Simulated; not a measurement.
**K2Zn: a trial structure relaxed**

Aim: relax K2Zn from this start, cubic Laves (C15) type (Fd-3m, No. 227), and see where it ends.

Computed with an electronic-structure code (DFT PBE, scalar-relativistic, plane waves, PAW, unless a step's input says otherwise).

**1. The system as given**

Symmetry: Fd-3m, No. 227, cubic system. The conventional cell has a = 8.900 Å, b = 8.900 Å, c = 8.900 Å, α = 90.00°, β = 90.00°, γ = 90.00°. K (site symmetry -3m) is surrounded by 6 K at 3.15 Å. Zn (site symmetry -43m) is surrounded by 12 K at 3.69 Å and 4 Zn at 3.85 Å.

Structure file:

```
CELL_PARAMETERS angstrom
0.00000 4.45005 4.45005
4.45005 0.00000 4.45005
4.45005 4.45005 0.00000
ATOMIC_POSITIONS crystal
K 0.62500 0.62500 0.62500
K 0.12500 0.62500 0.62500
K 0.62500 0.62500 0.12500
K 0.62500 0.12500 0.62500
Zn 0.00000 0.00000 0.00000
Zn 0.25000 0.25000 0.25000
```

This is candidate A: cubic Laves (C15) type (Fd-3m, No. 227).

**2. Probe: one point at the start (candidate A)**

The input, input.yaml:

```yaml
crystal:
  lattice:
    - [0.0, 4.4500496338, 4.4500496338]
    - [4.4500496338, 0.0, 4.4500496338]
    - [4.4500496338, 4.4500496338, 0.0]
  atoms:
    - { symbol: K, position: [0.625, 0.625, 0.625] }
    - { symbol: K, position: [0.125, 0.625, 0.625] }
    - { symbol: K, position: [0.625, 0.625, 0.125] }
    - { symbol: K, position: [0.625, 0.125, 0.625] }
    - { symbol: Zn, position: [0.0, 0.0, 0.0] }
    - { symbol: Zn, position: [0.25, 0.25, 0.25] }
basis:
  ecutwfc: 420
kpoints:
  mp_grid: { grid: [4, 4, 4] }
hamiltonian:
  xc: pbe
scf:
  occupations: { method: gaussian, width: 0.1 }
  lower_state_search: "off"
output:
  forces: true
  stress: true
  eigenvalues: true
```

Started as:

```sh
> dft run input.yaml --threads 1 --pin off --max-ram 2560MiB --backend cpu --events-out ev --progress --plain --runs-dir out
```

The program printed (excerpt; [...] marks lines left out):

```text
Warning: RAYON_NUM_THREADS=1 ignored (pool sized by the plan → 1); use --threads N
[...]
Pseudopotentials: kind: paw
Pseudopotential: K, paw, valence charge 9, recommended cutoff 420 eV (normal), K.paw
Pseudopotential: Zn, paw, valence charge 12, recommended cutoff 420 eV (normal), Zn.paw
Functional definition: PBE
[...]
Crystal: 6 atoms, lattice volume = 176.248 Å³
Basis set: ecut = 420 eV, 3479 PW (Γ), exchange–correlation on 90×90×90 points (8 copies of the dense FFT grid, shifted against one another)
Bands: 36, of which v1, the nominal top of the filled ones, is band 30 counted from 1 (29 counted from 0)
Symmetry: 48 space group operations
Space group: Fd-3m (ITA 227), of the structure as read, at distance tolerance 5.6e-5 Å
[...]
SCF converged after 8 iterations
Free energy (F): -12785.011731 eV
[...]
E sigma→0 (E₀):  -12784.998836 eV
Entropy (-TS):   -0.025789 eV (-4.298 meV/atom)
Fermi energy:    6.540848 eV
[...]
--- Forces (eV/Å), atoms counted from 1 ---
  atom   1  K      0.00000000     0.00000000     0.00000000
  atom   2  K      0.00000000    -0.00000000    -0.00000000
  atom   3  K      0.00000000    -0.00000000    -0.00000000
  atom   4  K     -0.00000000    -0.00000000    -0.00000000
  atom   5  Zn     0.00000000    -0.00000000     0.00000000
  atom   6  Zn     0.00000000     0.00000000     0.00000000
[...]
--- Stress (GPa, compression-positive) ---
        5.084042       0.000000       0.000000
        0.000000       5.084042      -0.000000
        0.000000       0.000000       5.084042
  P = ⅓ Tr σ = 5.0840 GPa (50.840 kbar)
--- Band table (eV; the first three rows and the last of 8) ---
[...]
```

Wall time 3.8 s (1 thread of Arm Neoverse V1, shared host); peak memory 0.4 GiB.

The probe gives pressure 5.1 GPa, largest force 0.00 eV/Å, gap on this mesh none (metal). Stress or forces are large, so a loose relaxation on a coarse mesh comes first.

**3. Coarse relaxation (candidate A)**

Changes to input.yaml since step 2:

```diff
@@ -25 +25,6 @@
   eigenvalues: true
+relax:
+  adjacent_minimum: "off"
+  f_tol: 0.04
+  max_steps: 70
+  cell: { stress_tol: 0.4 }
```

Started as:

```sh
> dft run input.yaml --threads 1 --pin off --max-ram 2560MiB --backend cpu --events-out ev --progress --plain --runs-dir out
```

The program printed:

```text
Warning: RAYON_NUM_THREADS=1 ignored (pool sized by the plan → 1); use --threads N
Engine: dft, aarch64-unknown-linux-gnu
[... 4 set-up lines as earlier in the session ...]
  parameter kappa = 0.804
  parameter beta = 0.06672455060314922
  exchange = pbe_x(kappa = kappa, mu = beta*pi^2/3)
  correlation = pbe_c(beta = beta)
Crystal: 6 atoms, lattice volume = 176.248 Å³
Basis set: ecut = 420 eV, 3479 PW (Γ), exchange–correlation on 90×90×90 points (8 copies of the dense FFT grid, shifted against one another)
Bands: 36, of which v1, the nominal top of the filled ones, is band 30 counted from 1 (29 counted from 0)
[... 2 set-up lines as earlier in the session ...]
k-points: 8 of 64
Non-local potential: K, projectors of the file, l = 0: 3, l = 1: 2, l = 2: 2
Non-local potential: Zn, projectors of the file, l = 0: 2, l = 1: 2, l = 2: 3, l = 3: 1
PAW form: soft (Blöchl's): semilocal exchange-correlation on the pseudo side does not see the compensation charge
PAW one-centre angular grid: K, 110 points (default); XC on 64 Gauss nodes
PAW one-centre angular grid: Zn, 590 points (default); XC on 64 Gauss nodes
Initial density: superposition of atomic densities (neutral atoms: chi_scale 0, normalization atom), corrected by the library's trained network
Initial wavefunctions: pseudopotential atomic-orbital guess
Functional: x = pbe(κ = 0.804, μ = 0.2195149727645171), c = pbe(β = 0.06672455060314922)
SCF iter   1: F=—  HF=-12785.045470 eV  |F-HF|=—  |Δ(HF+E_count)|=         —  Δρ=3.92e-3  dr2=1.14e-1  ethr=1.77e-3  ⟨swp⟩=8.8  Hψ=1382  notcnv=0
preconditioner: auto → Kerker (q_TF=auto, 2.280 Å⁻¹)  [metal: Δε(μ)=0.041 eV  Ē_g=11.805 eV  σ=0.100 eV  W_gap=0.22  n_scr=26 (ndim 8)  ℏωp=20.2 eV  f_vac=0.000  D(μ)=5.49/eV (n_scr^D=50)]
SCF iter   2: F=—  HF=-12785.026717 eV  |F-HF|=—  |Δ(HF+E_count)|=   1.88e-2  Δρ=2.37e-3  dr2=4.79e-2  ethr=1.90e-4  ⟨swp⟩=1.1  Hψ=353  notcnv=0  defer=1
SCF iter   3: F=—  HF=-12785.012552 eV  |F-HF|=—  |Δ(HF+E_count)|=   1.42e-2  Δρ=9.19e-4  dr2=4.11e-3  ethr=7.98e-5  ⟨swp⟩=2.0  Hψ=316  notcnv=0  defer=1
SCF iter   4: F=—  HF=-12785.012269 eV  |F-HF|=—  |Δ(HF+E_count)|=   2.82e-4  Δρ=1.01e-3  dr2=1.02e-3  ethr=6.84e-6  ⟨swp⟩=2.0  Hψ=400  notcnv=0  defer=1
SCF iter   5: F=—  HF=-12785.011620 eV  |F-HF|=—  |Δ(HF+E_count)|=   6.49e-4  Δρ=1.57e-4  dr2=4.00e-5  ethr=1.69e-6  ⟨swp⟩=2.0  Hψ=411  notcnv=0  defer=2
SCF iter   6: F=—  HF=-12785.011726 eV  |F-HF|=—  |Δ(HF+E_count)|=   1.06e-4  Δρ=6.02e-5  dr2=6.27e-6  ethr=6.67e-8  ⟨swp⟩=2.2  Hψ=450  notcnv=0  defer=6
SCF iter   7: F=—  HF=-12785.011731 eV  |F-HF|=—  |Δ(HF+E_count)|=   4.56e-6  Δρ=1.00e-5  dr2=2.98e-7  ethr=1.04e-8  ⟨swp⟩=2.0  Hψ=451  notcnv=0  defer=6
SCF iter   8: F=-12785.011731 eV  HF=-12785.011731 eV  |F-HF|=5.49e-9  |Δ(HF+E_count)|=   1.36e-7  Δρ=5.64e-6  dr2=4.76e-8  ethr=1.67e-10  ⟨swp⟩=9.1  Hψ=1130  notcnv=0
SCF 1 converged in 8 iterations: F = -12785.011731 eV  dr2 = 4.76e-8
relax step   1: F+E_penalty+E_count = -12785.01173080 eV  Δ(F+E_penalty+E_count) = +0.000e0 eV  max|allowed force component| = 4.048e-18 eV/Å  Δτ_max = 0.0000 Å  P = +5.084 GPa  Ω = 176.248 Å³  (8 SCF iters, dr2 threshold 1.00e-7 eV, accepted)
Crystal: 6 atoms, lattice volume = 200.319 Å³
Basis set: ecut = 420 eV, 3839 PW (Γ), exchange–correlation on 90×90×90 points (8 copies of the dense FFT grid, shifted against one another)
Initial density: handed on by an earlier stage of this run
Initial wavefunctions: those handed on with the density
iter 1 solved again at ethr=1.30e-4 eV; its pass at ethr=3.10e-3 eV (dr2=7.80e-2 eV) is discarded
SCF iter   1: F=—  HF=-12785.659907 eV  |F-HF|=—  |Δ(HF+E_count)|=         —  Δρ=5.89e-3  dr2=8.07e-2  ethr=1.30e-4  ⟨swp⟩=1.0  Hψ=1632  notcnv=0
preconditioner: auto → Kerker (q_TF=auto, 2.232 Å⁻¹)  [metal: Δε(μ)=0.052 eV  Ē_g=11.882 eV  σ=0.100 eV  W_gap=0.28  n_scr=26 (ndim 8)  ℏωp=18.9 eV  f_vac=0.000  D(μ)=6.59/eV (n_scr^D=58)]
SCF iter   2: F=—  HF=-12785.640901 eV  |F-HF|=—  |Δ(HF+E_count)|=   1.90e-2  Δρ=2.24e-3  dr2=1.35e-2  ethr=1.30e-4  ⟨swp⟩=2.0  Hψ=384  notcnv=0
SCF iter   3: F=—  HF=-12785.636781 eV  |F-HF|=—  |Δ(HF+E_count)|=   4.12e-3  Δρ=1.62e-3  dr2=1.01e-2  ethr=2.24e-5  ⟨swp⟩=2.0  Hψ=432  notcnv=0
SCF iter   4: F=—  HF=-12785.635113 eV  |F-HF|=—  |Δ(HF+E_count)|=   1.67e-3  Δρ=7.13e-4  dr2=1.35e-3  ethr=1.69e-5  ⟨swp⟩=2.0  Hψ=397  notcnv=0
SCF iter   5: F=—  HF=-12785.635148 eV  |F-HF|=—  |Δ(HF+E_count)|=   3.50e-5  Δρ=1.75e-4  dr2=7.69e-5  ethr=2.25e-6  ⟨swp⟩=2.0  Hψ=397  notcnv=0
SCF iter   6: F=—  HF=-12785.635256 eV  |F-HF|=—  |Δ(HF+E_count)|=   1.08e-4  Δρ=3.93e-5  dr2=7.53e-6  ethr=1.28e-7  ⟨swp⟩=2.1  Hψ=458  notcnv=0
SCF iter   7: F=-12785.635254 eV  HF=-12785.635255 eV  |F-HF|=2.09e-7  |Δ(HF+E_count)|=   1.29e-6  Δρ=1.01e-5  dr2=4.19e-7  ethr=1.00e-9  ⟨swp⟩=8.1  Hψ=1560  notcnv=0
SCF 2 converged in 7 iterations: F = -12785.635254 eV  dr2 = 4.19e-7
relax step   2: F+E_penalty+E_count = -12785.63525434 eV  Δ(F+E_penalty+E_count) = -6.235e-1 eV  max|allowed force component| = 3.084e-17 eV/Å  Δτ_max = 0.0000 Å  P = +3.433 GPa  Ω = 200.319 Å³  energy of the carried Pulay correction = -2.036e-3 eV  (7 SCF iters, dr2 threshold 6.00e-7 eV, accepted)
Crystal: 6 atoms, lattice volume = 229.723 Å³
Basis set: ecut = 420 eV, 4477 PW (Γ), exchange–correlation on 90×90×90 points (8 copies of the dense FFT grid, shifted against one another)
iter 1 solved again at ethr=1.29e-4 eV; its pass at ethr=3.10e-3 eV (dr2=7.75e-2 eV) is discarded
SCF iter   1: F=—  HF=-12786.159604 eV  |F-HF|=—  |Δ(HF+E_count)|=         —  Δρ=5.16e-3  dr2=8.13e-2  ethr=1.29e-4  ⟨swp⟩=1.0  Hψ=1651  notcnv=0
preconditioner: auto → Kerker (q_TF=auto, 2.181 Å⁻¹)  [metal: Δε(μ)=0.121 eV  Ē_g=11.787 eV  σ=0.100 eV  W_gap=0.48  n_scr=50 (ndim 8)  ℏωp=17.7 eV  f_vac=0.000  D(μ)=6.93/eV (n_scr^D=58)]
SCF iter   2: F=—  HF=-12786.141133 eV  |F-HF|=—  |Δ(HF+E_count)|=   1.85e-2  Δρ=2.08e-3  dr2=1.77e-2  ethr=1.29e-4  ⟨swp⟩=2.0  Hψ=391  notcnv=0
SCF iter   3: F=—  HF=-12786.136717 eV  |F-HF|=—  |Δ(HF+E_count)|=   4.42e-3  Δρ=1.48e-3  dr2=1.11e-2  ethr=2.94e-5  ⟨swp⟩=2.0  Hψ=432  notcnv=0
SCF iter   4: F=—  HF=-12786.135033 eV  |F-HF|=—  |Δ(HF+E_count)|=   1.68e-3  Δρ=6.39e-4  dr2=1.60e-3  ethr=1.85e-5  ⟨swp⟩=2.0  Hψ=392  notcnv=0
SCF iter   5: F=—  HF=-12786.135080 eV  |F-HF|=—  |Δ(HF+E_count)|=   4.64e-5  Δρ=1.22e-4  dr2=8.08e-5  ethr=2.66e-6  ⟨swp⟩=2.6  Hψ=457  notcnv=0
SCF iter   6: F=—  HF=-12786.135188 eV  |F-HF|=—  |Δ(HF+E_count)|=   1.08e-4  Δρ=2.53e-5  dr2=5.01e-6  ethr=1.35e-7  ⟨swp⟩=2.6  Hψ=434  notcnv=0
SCF iter   7: F=-12786.135187 eV  HF=-12786.135187 eV  |F-HF|=1.57e-8  |Δ(HF+E_count)|=   7.06e-7  Δρ=9.88e-6  dr2=4.01e-7  ethr=1.00e-9  ⟨swp⟩=8.1  Hψ=1702  notcnv=0
SCF 3 converged in 7 iterations: F = -12786.135187 eV  dr2 = 4.01e-7
relax step   3: F+E_penalty+E_count = -12786.13518700 eV  Δ(F+E_penalty+E_count) = -4.999e-1 eV  max|allowed force component| = 2.621e-17 eV/Å  Δτ_max = 0.0000 Å  P = +2.095 GPa  Ω = 229.723 Å³  energy of the carried Pulay correction = -4.199e-3 eV  (7 SCF iters, dr2 threshold 6.00e-7 eV, accepted)
[... 11 lines left out ...]
relax step   4: F+E_penalty+E_count = -12786.41874998 eV  Δ(F+E_penalty+E_count) = -2.836e-1 eV  max|allowed force component| = 2.005e-17 eV/Å  Δτ_max = 0.0000 Å  P = +0.754 GPa  Ω = 261.873 Å³  energy of the carried Pulay correction = -6.238e-3 eV  (6 SCF iters, dr2 threshold 6.00e-7 eV, accepted)
[... 12 lines left out ...]
relax step   5: F+E_penalty+E_count = -12786.45252734 eV  Δ(F+E_penalty+E_count) = -3.378e-2 eV  max|allowed force component| = 4.626e-17 eV/Å  Δτ_max = 0.0000 Å  P = -0.282 GPa  Ω = 284.200 Å³  energy of the carried Pulay correction = -7.492e-3 eV  (7 SCF iters, dr2 threshold 6.00e-7 eV, accepted)
[... 16 lines left out ...]
relax step   6: F+E_penalty+E_count = -12786.63105109 eV  Δ(F+E_penalty+E_count) = -1.785e-1 eV  max|allowed force component| = 5.011e-17 eV/Å  Δτ_max = 0.0000 Å  P = +0.868 GPa  Ω = 284.200 Å³  stress off target by 8.68e-1 GPa  SCF on the basis re-selected at this cell (its energy is not comparable with the rows above)  (10 SCF iters)
[... 13 lines left out ...]
relax step   7: F+E_penalty+E_count = -12786.72238975 eV  Δ(F+E_penalty+E_count) = -9.134e-2 eV  max|allowed force component| = 5.860e-17 eV/Å  Δτ_max = 0.0000 Å  P = +0.595 GPa  Ω = 304.652 Å³  energy of the carried Pulay correction = -1.208e-3 eV  (7 SCF iters, dr2 threshold 6.00e-7 eV, accepted)
[... 13 lines left out ...]
relax step   8: F+E_penalty+E_count = -12786.81496337 eV  Δ(F+E_penalty+E_count) = -9.257e-2 eV  max|allowed force component| = 4.472e-17 eV/Å  Δτ_max = 0.0000 Å  P = +0.221 GPa  Ω = 343.306 Å³  energy of the carried Pulay correction = -4.517e-3 eV  (8 SCF iters, dr2 threshold 6.00e-7 eV, accepted)
[... 14 lines left out ...]
relax step   9: F+E_penalty+E_count = -12786.83049366 eV  Δ(F+E_penalty+E_count) = -1.553e-2 eV  max|allowed force component| = 1.927e-17 eV/Å  Δτ_max = 0.0000 Å  P = -0.011 GPa  Ω = 371.171 Å³  energy of the carried Pulay correction = -7.156e-3 eV  (9 SCF iters, accepted)
Basis set: ecut = 420 eV, 7343 PW (Γ), exchange–correlation on 108×108×108 points (8 copies of the dense FFT grid, shifted against one another)
iter 1 solved again at ethr=4.74e-7 eV; its pass at ethr=3.10e-3 eV (dr2=2.84e-4 eV) is discarded
SCF iter   1: F=—  HF=-12786.733177 eV  |F-HF|=—  |Δ(HF+E_count)|=         —  Δρ=9.67e-4  dr2=5.38e-4  ethr=4.74e-7  ⟨swp⟩=3.5  Hψ=1957  notcnv=0
eigensolver tolerance schedule calibrated: the retry pair's looser diagonalisation under-reported the residual by θ = 0.47 (0.12/decade); ethr = c·dr2/N_el runs at the constant in force after the calibration composes with the one it found (an armed cap, an earlier calibration), c = 6.5e-2
preconditioner: auto → Kerker (q_TF=auto, 2.014 Å⁻¹)  [metal: Δε(μ)=0.132 eV  Ē_g=6.757 eV  σ=0.100 eV  W_gap=0.48  n_scr=58 (ndim 8)  ℏωp=10.2 eV  f_vac=0.000  D(μ)=5.95/eV (n_scr^D=26)]
SCF iter   2: F=—  HF=-12786.812923 eV  |F-HF|=—  |Δ(HF+E_count)|=   7.97e-2  Δρ=5.01e-4  dr2=6.20e-5  ethr=4.74e-7  ⟨swp⟩=2.6  Hψ=442  notcnv=0
SCF iter   3: F=—  HF=-12786.832188 eV  |F-HF|=—  |Δ(HF+E_count)|=   1.93e-2  Δρ=2.55e-4  dr2=1.51e-5  ethr=6.76e-8  ⟨swp⟩=2.1  Hψ=403  notcnv=0
SCF iter   4: F=—  HF=-12786.837681 eV  |F-HF|=—  |Δ(HF+E_count)|=   5.49e-3  Δρ=1.32e-4  dr2=1.65e-5  ethr=1.65e-8  ⟨swp⟩=2.0  Hψ=402  notcnv=0
SCF iter   5: F=—  HF=-12786.839445 eV  |F-HF|=—  |Δ(HF+E_count)|=   1.76e-3  Δρ=1.41e-5  dr2=3.88e-6  ethr=1.65e-8  ⟨swp⟩=2.8  Hψ=458  notcnv=0
SCF iter   6: F=—  HF=-12786.839394 eV  |F-HF|=—  |Δ(HF+E_count)|=   5.12e-5  Δρ=7.34e-6  dr2=9.85e-7  ethr=4.23e-9  ⟨swp⟩=1.9  Hψ=304  notcnv=0
SCF iter   7: F=—  HF=-12786.839395 eV  |F-HF|=—  |Δ(HF+E_count)|=   1.15e-6  Δρ=2.58e-6  dr2=9.56e-8  ethr=1.07e-9  ⟨swp⟩=2.0  Hψ=319  notcnv=0
SCF iter   8: F=—  HF=-12786.839395 eV  |F-HF|=—  |Δ(HF+E_count)|=   5.99e-9  Δρ=9.22e-7  dr2=4.53e-9  ethr=1.04e-10  ⟨swp⟩=2.0  Hψ=401  notcnv=0
SCF iter   9: F=-12786.839395 eV  HF=-12786.839395 eV  |F-HF|=2.98e-10  |Δ(HF+E_count)|=   1.19e-9  Δρ=5.10e-7  dr2=1.87e-9  ethr=4.19e-12  ⟨swp⟩=4.9  Hψ=1056  notcnv=0
SCF 10 converged in 9 iterations: F = -12786.839395 eV  dr2 = 1.87e-9
relax step  10: F+E_penalty+E_count = -12786.83939468 eV  Δ(F+E_penalty+E_count) = -8.901e-3 eV  max|allowed force component| = 4.636e-17 eV/Å  Δτ_max = 0.0000 Å  P = +0.034 GPa  Ω = 371.171 Å³  stress off target by 3.37e-2 GPa  SCF on the basis re-selected at this cell (its energy is not comparable with the rows above)  (9 SCF iters)
basis re-selected at this cell: Δ(F+E_penalty+E_count) = -8.901e-3 eV, ΔP = +0.045 GPa vs the last step (what re-selecting the basis moved, of the pressure what is left beyond the Pulay correction that the steps carried, after the strain that the cell walked since its last selection, with what the two solves' SCF thresholds leave and, on support functions, any second-order correction that the steps lacked; it is no measure of the basis error at this ecutwfc). The dense FFT grid was sized anew with the basis: this SCF ran on 54×54×54 points, the steps before it on 50×50×50, so part of this shift can come from that change (see relax.cell in the input reference). This SCF's stress stands 3.37e-2 GPa from its target on what of the cell is left free (relax.cell.stress_tol is 4.00e-1 GPa) and its largest allowed force component is 4.64e-17 eV/Å (relax.f_tol is 4.00e-2 eV/Å): within both
SCF converged after 9 iterations
Free energy (F): -12786.839395 eV
Harris-Foulkes:  -12786.839395 eV  (|F-HF|=2.98e-10)
Internal energy: -12786.809120 eV  (E = F + TS)
E sigma→0 (E₀):  -12786.824257 eV
Entropy (-TS):   -0.030275 eV (-5.046 meV/atom)
Fermi energy:    1.968038 eV
--- Per-component energies (eV) ---
  E_band       = -676.652590
  E_kinetic    = 1266.376407
  E_local      = -7558.284751  (includes V_loc(G=0)·N_el)
  E_nonlocal   = 1278.151869
  E_hartree    = 2996.089674
  E_xc         = -805.091757
  E_vxc        = -749.451649  (∫ρ·V_xc dr)
  E_paw        = -6780.666643  (= ΣΔE_a)
  E_vpaw       = -905.620884  (= ΣTr[D̂ρ^β])
  E_aug_tail   = -0.000759  (compensation charges beyond the density's cutoff)
  E_ewald      = -3183.383160
  E_smearing   = -0.030275  (= −TS)
  E_closure    = -0.000000  (closes the sum)
  Σ components = -12786.839395   (vs F -12786.839395, Δ=0.00e0)
--- Forces (eV/Å), atoms counted from 1 ---
  atom   1  K      0.00000000    -0.00000000     0.00000000
  atom   2  K      0.00000000    -0.00000000     0.00000000
  atom   3  K      0.00000000    -0.00000000     0.00000000
  atom   4  K      0.00000000     0.00000000    -0.00000000
  atom   5  Zn     0.00000000     0.00000000     0.00000000
  atom   6  Zn     0.00000000     0.00000000    -0.00000000
  max |Σ_I F_I| component: 3.93e-17 eV/Å
--- Stress (GPa, compression-positive) ---
        0.033704      -0.000000       0.000000
       -0.000000       0.033704      -0.000000
        0.000000      -0.000000       0.033704
  P = ⅓ Tr σ = 0.0337 GPa (0.337 kbar)
--- Band table (eV; the first three rows and the last of 8) ---
  k-point 0: bands = ["-30.3149", "-30.2954", "-30.2954", "-30.2954", "-13.9720", "-13.8524", "-13.8524", "-13.8524", "-13.8169", "-13.8169", "-13.7340", "-13.7340", "-13.7340", "-13.7099", "-13.7099", "-13.7099", "-5.1681", "-5.1681", "-5.1673", "-5.1673", "-5.1673", "-5.1623", "-5.1623", "-5.1608", "-5.1608", "-5.1608", "-1.8921", "-0.7617", "1.2001", "2.5233", "2.5233", "2.5233", "2.9196", "2.9196", "2.9196", "3.4759"]
  k-point 1: bands = ["-30.3129", "-30.2974", "-30.2954", "-30.2954", "-13.9506", "-13.8451", "-13.8436", "-13.8436", "-13.8104", "-13.8104", "-13.7467", "-13.7467", "-13.7405", "-13.7340", "-13.7129", "-13.7129", "-5.1683", "-5.1683", "-5.1670", "-5.1669", "-5.1669", "-5.1630", "-5.1630", "-5.1611", "-5.1603", "-5.1603", "-1.7582", "-0.9016", "1.0025", "2.3731", "2.3898", "2.3898", "2.9284", "2.9284", "2.9739", "3.6850"]
  k-point 2: bands = ["-30.3100", "-30.3003", "-30.2954", "-30.2954", "-13.9265", "-13.8368", "-13.8368", "-13.8074", "-13.8043", "-13.7845", "-13.7845", "-13.7783", "-13.7783", "-13.7340", "-13.7145", "-13.7145", "-5.1680", "-5.1680", "-5.1671", "-5.1671", "-5.1670", "-5.1634", "-5.1634", "-5.1612", "-5.1600", "-5.1600", "-1.5524", "-1.1032", "0.7618", "2.3398", "2.3398", "2.4386", "2.7827", "2.7827", "3.2616", "3.5573"]
  k-point 7: bands = ["-30.3052", "-30.3052", "-30.2954", "-30.2954", "-13.8744", "-13.8744", "-13.8198", "-13.8198", "-13.7892", "-13.7892", "-13.7862", "-13.7862", "-13.7513", "-13.7513", "-13.7301", "-13.7301", "-5.1689", "-5.1689", "-5.1658", "-5.1658", "-5.1651", "-5.1651", "-5.1635", "-5.1635", "-5.1592", "-5.1592", "-1.3111", "-1.3111", "1.0821", "1.0821", "2.5069", "2.5069", "2.8363", "2.8363", "4.1094", "4.1094"]
--- Relaxed structure (8 steps of the walk, 8 accepted, 2 SCFs on fresh bases) ---
  F+E_penalty+E_count = -12786.83939468 eV   max|allowed force component| = 4.636e-17 eV/Å   (the final SCF, on the basis selected at the relaxed cell)
  cell:  # Å, volume = 371.1706 Å³
    - [-3.9402551737975604e-33, 5.704021793719186, 5.704021793719186]
    - [5.704021793719186, -1.1985071365656563e-33, 5.704021793719186]
    - [5.704021793719186, 5.704021793719186, 2.3645710840156095e-34]
  atoms:
    - { symbol: K, position: [0.6249999999999999, 0.6249999999999999, 0.6249999999999999] }
    - { symbol: K, position: [0.1250000000000001, 0.6249999999999999, 0.6249999999999999] }
    - { symbol: K, position: [0.6249999999999999, 0.6249999999999999, 0.1250000000000001] }
    - { symbol: K, position: [0.6249999999999999, 0.1250000000000001, 0.6249999999999999] }
    - { symbol: Zn, position: [3.660480866428364e-34, -4.4411530315064305e-34, -2.105523170923977e-34] }
    - { symbol: Zn, position: [0.24999999999999997, 0.24999999999999997, 0.24999999999999997] }
```

It took 59 s on 1 thread of Arm Neoverse V1, shared host; peak memory 0.53 GiB.

Relaxation path:

```csv
step,E - E(step 1) (eV/cell),largest force component (eV/Å),pressure (GPa),volume (Å³)
1,0.0000,0.0000,5.08,176.25
2,-0.6235,0.0000,3.43,200.32
3,-1.1235,0.0000,2.10,229.72
4,-1.4070,0.0000,0.75,261.87
5,-1.4408,0.0000,-0.28,284.20
6,-1.6193,0.0000,0.87,284.20
7,-1.7107,0.0000,0.59,304.65
8,-1.8032,0.0000,0.22,343.31
9,-1.8188,0.0000,-0.01,371.17
10,-1.8277,0.0000,0.03,371.17
```

Step 1 is the start. Steps 6, 10 each repeat the geometry before them on a plane-wave basis chosen anew, so the energy can jump there without any move.

Lengths and angles in the start's conventional setting:

|  | before | after | change |
| --- | --- | --- | --- |
| a (Å) | 8.900 | 11.408 | +28.2 % |
| b (Å) | 8.900 | 11.408 | +28.2 % |
| c (Å) | 8.900 | 11.408 | +28.2 % |
| volume (Å³/atom) | 29.37 | 61.86 | +110.6 % |
| shortest distance (Å) | 3.147 | 4.033 | +28.2 % |
| space group (0.01 Å) | Fd-3m | Fd-3m | same |

The run keeps the 48 symmetry operations of the start, so it could not have lowered the symmetry.

(Part 1 of 3 ends here.)
